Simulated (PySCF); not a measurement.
# C6H10N2: a tour of settings, part 2 of 3

PySCF 2.14.0. Atoms count from 0. Earlier steps stand in the parts before.

## 3. J couplings: PBE0/6-31G

What the job is given:

```
{"job": {"kind": "j", "xc": "PBE0", "basis": "6-31G", "scf": {"aux": "def2-qzvpp-jkfit"}}, "charge": 0, "multiplicity": 1}
C      1.871687     1.092426     0.602216
C      1.759533    -0.159601    -0.257373
C      0.665618    -1.101113     0.261039
N     -0.647076    -0.552921     0.059960
C     -1.397107    -0.619931    -1.057700
C     -2.550115     0.087899    -0.810170
C     -2.395469     0.555118     0.501101
N     -1.242964     0.161305     1.008038
H      0.906442     1.586605     0.677302
H      2.199494     0.834244     1.606435
H      2.587912     1.788065     0.172342
H      2.710137    -0.695991    -0.258432
H      1.528457     0.118260    -1.288432
H      0.723019    -2.064371    -0.254033
H      0.791741    -1.257897     1.334638
H     -1.071823    -1.160036    -1.924270
H     -3.379370     0.243193    -1.468940
H     -3.068875     1.151063     1.084623
```

Level: PBE0/6-31G indirect spin-spin coupling, non-relativistic, gas phase.

What it wrote:

```text
final grid: 142952 points
cycle   1  E = -343.5730037129  dE =  1.445e+00  |g| = 4.538e-01  |ddm| = 4.094e+00
cycle   2  E = -343.5315396392  dE =  4.146e-02  |g| = 6.375e-01  |ddm| = 1.237e+00
cycle   3  E = -343.6262304016  dE = -9.469e-02  |g| = 1.052e-01  |ddm| = 7.039e-01
cycle   4  E = -343.6288187930  dE = -2.588e-03  |g| = 3.177e-02  |ddm| = 1.486e-01
cycle   5  E = -343.6290675116  dE = -2.487e-04  |g| = 8.596e-03  |ddm| = 4.269e-02
cycle   6  E = -343.6290840606  dE = -1.655e-05  |g| = 2.718e-03  |ddm| = 1.050e-02
cycle   7  E = -343.6290855945  dE = -1.534e-06  |g| = 1.136e-03  |ddm| = 4.357e-03
cycle   8  E = -343.6290859184  dE = -3.239e-07  |g| = 1.689e-04  |ddm| = 1.449e-03
cycle   9  E = -343.6290859246  dE = -6.172e-09  |g| = 5.851e-05  |ddm| = 1.942e-04
cycle  10  E = -343.6290859256  dE = -1.023e-09  |g| = 1.062e-05  |ddm| = 1.095e-04
cycle  11  E = -343.6290859256  dE = -2.797e-11  |g| = 5.689e-06  |ddm| = 1.920e-05
converged SCF energy = -343.6290859256

Indirect spin-spin couplings (Hz)
  i      j    bonds     total        FC       PSO       DSO        SD
  0 C    1 C    1     43.803    43.726    -0.114     0.191         -
  0 C    2 C    2     -2.839    -2.782    -0.082     0.025         -
  0 C    3 N    3     -0.150    -0.150     0.008    -0.017     0.009
  0 C    7 N    4     -0.667    -0.665     0.006    -0.018     0.010
  0 C    8 H    1    145.300   143.525     0.942     0.832         -
  0 C    9 H    1    141.603   139.704     1.117     0.782         -
  0 C   10 H    1    139.160   137.223     1.194     0.744         -
  0 C   11 H    2     -5.413    -5.384     0.153    -0.182         -
  0 C   12 H    2     -4.443    -4.469     0.170    -0.143         -
  0 C   13 H    3      7.480     7.713     0.183    -0.416         -
  0 C   14 H    3      4.490     4.335     0.042     0.113         -
  1 C    2 C    1     45.124    45.177    -0.294     0.241         -
  1 C    3 N    2      0.738     0.656     0.065    -0.029     0.046
  1 C    4 C    3      0.740     0.751    -0.010    -0.001         -
  1 C    5 C    4     -0.158    -0.118     0.009    -0.049         -
  1 C    6 C    4      0.609     0.642     0.023    -0.057         -
  1 C    7 N    3      0.176     0.165     0.013     0.004    -0.006
  1 C    8 H    2     -5.981    -6.030     0.132    -0.083         -
  1 C    9 H    2     -5.057    -5.051     0.127    -0.133         -
  1 C   10 H    2     -4.001    -4.015     0.170    -0.156         -
  1 C   11 H    1    146.137   144.217     0.956     0.964         -
  1 C   12 H    1    148.836   146.937     0.878     1.021         -
  1 C   13 H    2     -2.932    -2.935     0.071    -0.068         -
  1 C   14 H    2     -4.748    -4.820     0.118    -0.046         -
  1 C   15 H    4     -0.306    -0.321    -0.017     0.032         -
  1 C   16 H    5     -0.269    -0.122     0.085    -0.232         -
  1 C   17 H    5     -0.574    -0.420     0.102    -0.257         -
  2 C    3 N    1    -19.545   -19.149     0.196    -0.142    -0.450
  2 C    4 C    2      2.869     3.191    -0.299    -0.023         -
  2 C    5 C    3      1.253     1.354    -0.005    -0.096         -
  2 C    6 C    3      4.021     4.171    -0.044    -0.105         -
  2 C    7 N    2     -5.238    -5.446     0.231     0.000    -0.024
  2 C    8 H    3      3.232     3.187    -0.073     0.118         -
  2 C    9 H    3      2.080     2.044    -0.034     0.071         -
  2 C   10 H    3     10.100    10.341     0.137    -0.378         -
  2 C   11 H    2     -1.454    -1.565     0.131    -0.020         -
  2 C   12 H    2     -6.040    -6.081     0.040     0.001         -
  2 C   13 H    1    156.195   154.514     0.570     1.111         -
  2 C   14 H    1    162.201   160.678     0.385     1.138         -
  2 C   15 H    3      1.215     1.254    -0.073     0.034         -
  3 N    4 C    1    -17.442   -20.421     3.425    -0.147    -0.299
  3 N    5 C    2     -5.236    -4.895    -0.035    -0.014    -0.292
  3 N    6 C    2     -1.164    -0.824     0.189    -0.012    -0.518
  3 N    7 N    1    -10.991    -8.508    -2.523     0.063    -0.023
  3 N   10 H    4      0.295     0.242    -0.033     0.075     0.012
  3 N   11 H    3     -5.464    -5.556    -0.018     0.122    -0.012
  3 N   12 H    3     -1.886    -1.828     0.026    -0.116     0.032
  3 N   13 H    2      0.809     0.884    -0.007    -0.060    -0.008
  3 N   14 H    2      2.851     2.969    -0.015    -0.073    -0.030
  3 N   15 H    2     -2.293    -2.956     0.571     0.066     0.027
  3 N   16 H    3     -4.268    -4.460    -0.021     0.211     0.002
  3 N   17 H    3     -7.444    -7.686     0.027     0.237    -0.021
  4 C    5 C    1     83.756    89.211    -5.728     0.273         -
  4 C    6 C    2     -3.473    -3.321    -0.171     0.019         -
  4 C    7 N    2     -0.804    -1.143     1.162     0.009    -0.833
  4 C   13 H    3      1.983     2.123    -0.247     0.107         -
  4 C   14 H    3      4.327     4.736     0.065    -0.473         -
  4 C   15 H    1    177.904   176.400     0.328     1.177         -
  4 C   16 H    2      2.918     4.150    -0.846    -0.385         -
  4 C   17 H    3      4.427     5.027    -0.004    -0.596         -
  5 C    6 C    1     65.843    70.521    -4.947     0.270         -
  5 C    7 N    2      2.673     1.951     0.386     0.006     0.330
  5 C   10 H    6     -0.188    -0.074     0.066    -0.180         -
  5 C   11 H    5     -0.235    -0.053     0.114    -0.296         -
  5 C   13 H    4     -0.309    -0.088     0.082    -0.303         -
  5 C   15 H    2      1.312     2.499    -0.742    -0.445         -
  5 C   16 H    1    168.011   166.478     0.522     1.010         -
  5 C   17 H    2      4.480     5.529    -0.634    -0.415         -
  6 C    7 N    1     -3.337    -7.825     5.452    -0.116    -0.847
  6 C    8 H    6      0.260     0.126     0.015     0.119         -
  6 C   11 H    5      0.367     0.559     0.139    -0.330         -
  6 C   13 H    4      0.482     0.792     0.094    -0.404         -
  6 C   14 H    4     -0.406    -0.194     0.121    -0.333         -
  6 C   15 H    3      7.622     8.214    -0.001    -0.591         -
  6 C   16 H    2      0.307     1.437    -0.755    -0.375         -
  6 C   17 H    1    183.943   182.617     0.223     1.103         -
  7 N    8 H    5     -0.271    -0.133     0.016    -0.236     0.082
  7 N   10 H    5     -0.233    -0.264    -0.043     0.063     0.011
  7 N   11 H    4     -0.205    -0.296    -0.034     0.124     0.001
  7 N   13 H    3     -2.835    -3.101     0.095     0.178    -0.007
  7 N   14 H    3     -1.525    -1.566     0.149    -0.107    -0.001
  7 N   15 H    3      1.390     0.804     0.308     0.260     0.018
  7 N   16 H    3     -0.583    -0.996     0.127     0.240     0.046
  7 N   17 H    2    -10.438   -11.607     0.997     0.123     0.049
  8 H    9 H    2    -19.822   -18.555     0.840    -2.107         -
  8 H   10 H    2    -19.727   -18.348     0.921    -2.300         -
  8 H   11 H    3     12.989    14.703     0.956    -2.670         -
  8 H   12 H    3      2.906     3.214     0.003    -0.311         -
  8 H   13 H    4     -1.478    -0.493     0.663    -1.649         -
  8 H   14 H    4     -0.267    -0.275    -0.103     0.111         -
  8 H   15 H    6     -0.417    -0.013     0.199    -0.602         -
  8 H   16 H    7     -0.384     0.010     0.174    -0.568         -
  9 H   10 H    2    -19.336   -17.889     1.008    -2.455         -
  9 H   11 H    3      4.602     4.866     0.027    -0.291         -
  9 H   12 H    3     12.105    13.821     0.967    -2.683         -
  9 H   13 H    4     -1.185    -0.421     0.536    -1.299         -
  9 H   14 H    4      0.506    -0.367    -0.702     1.575         -
  9 H   15 H    6     -0.602     0.023     0.443    -1.068         -
  9 H   16 H    7     -0.614    -0.008     0.361    -0.968         -
  9 H   17 H    7     -0.357     0.017     0.199    -0.574         -
 10 H   11 H    3      2.480     2.929     0.145    -0.593         -
 10 H   12 H    3      3.843     4.074    -0.034    -0.197         -
 10 H   13 H    4      0.572     1.479     0.739    -1.647         -
 10 H   14 H    4     -1.065    -0.199     0.595    -1.461         -
 10 H   15 H    6     -0.469    -0.051     0.289    -0.707         -
 10 H   16 H    7     -0.451     0.018     0.277    -0.746         -
 10 H   17 H    7     -0.511    -0.058     0.264    -0.716         -
 11 H   12 H    2    -19.397   -18.371     0.886    -1.912         -
 11 H   13 H    3      3.880     3.834    -0.104     0.151         -
 11 H   14 H    3      1.328     1.619     0.166    -0.457         -
 11 H   15 H    5     -0.426    -0.122     0.229    -0.534         -
 11 H   16 H    6     -0.566     0.079     0.416    -1.061         -
 11 H   17 H    6     -0.730    -0.013     0.455    -1.172         -
 12 H   13 H    3      2.194     2.404     0.141    -0.351         -
 12 H   14 H    3     10.919    12.499     0.999    -2.579         -
 12 H   15 H    5      0.767     0.061    -0.561     1.267         -
 12 H   16 H    6     -0.314     0.053     0.164    -0.530         -
 12 H   17 H    6     -0.615     0.018     0.315    -0.949         -
 13 H   14 H    2    -19.753   -18.741     0.767    -1.779         -
 13 H   15 H    4      0.360    -0.306    -0.612     1.278         -
 13 H   16 H    5     -0.801    -0.045     0.408    -1.164         -
 13 H   17 H    5     -0.745     0.278     0.541    -1.564         -
 14 H   15 H    4     -1.252    -0.204     0.604    -1.652         -
 14 H   16 H    5     -0.595     0.396     0.524    -1.515         -
 14 H   17 H    5     -0.756     0.003     0.361    -1.120         -
 15 H   16 H    3      2.949     3.793     0.251    -1.095         -
 15 H   17 H    4     -1.502     0.081     0.701    -2.284         -
 16 H   17 H    3      2.311     3.100     0.279    -1.068         -
```

It took 15 s on 1 thread of Arm Neoverse V2, shared host.

The basis is not made for couplings: without tight functions at the nuclei these values are rough.

Key values: J(C6,H17) 183.9 Hz, J(C4,H15) 177.9 Hz, J(C5,H16) 168.0 Hz (means over like pairs).

[end of part 2 of 3]
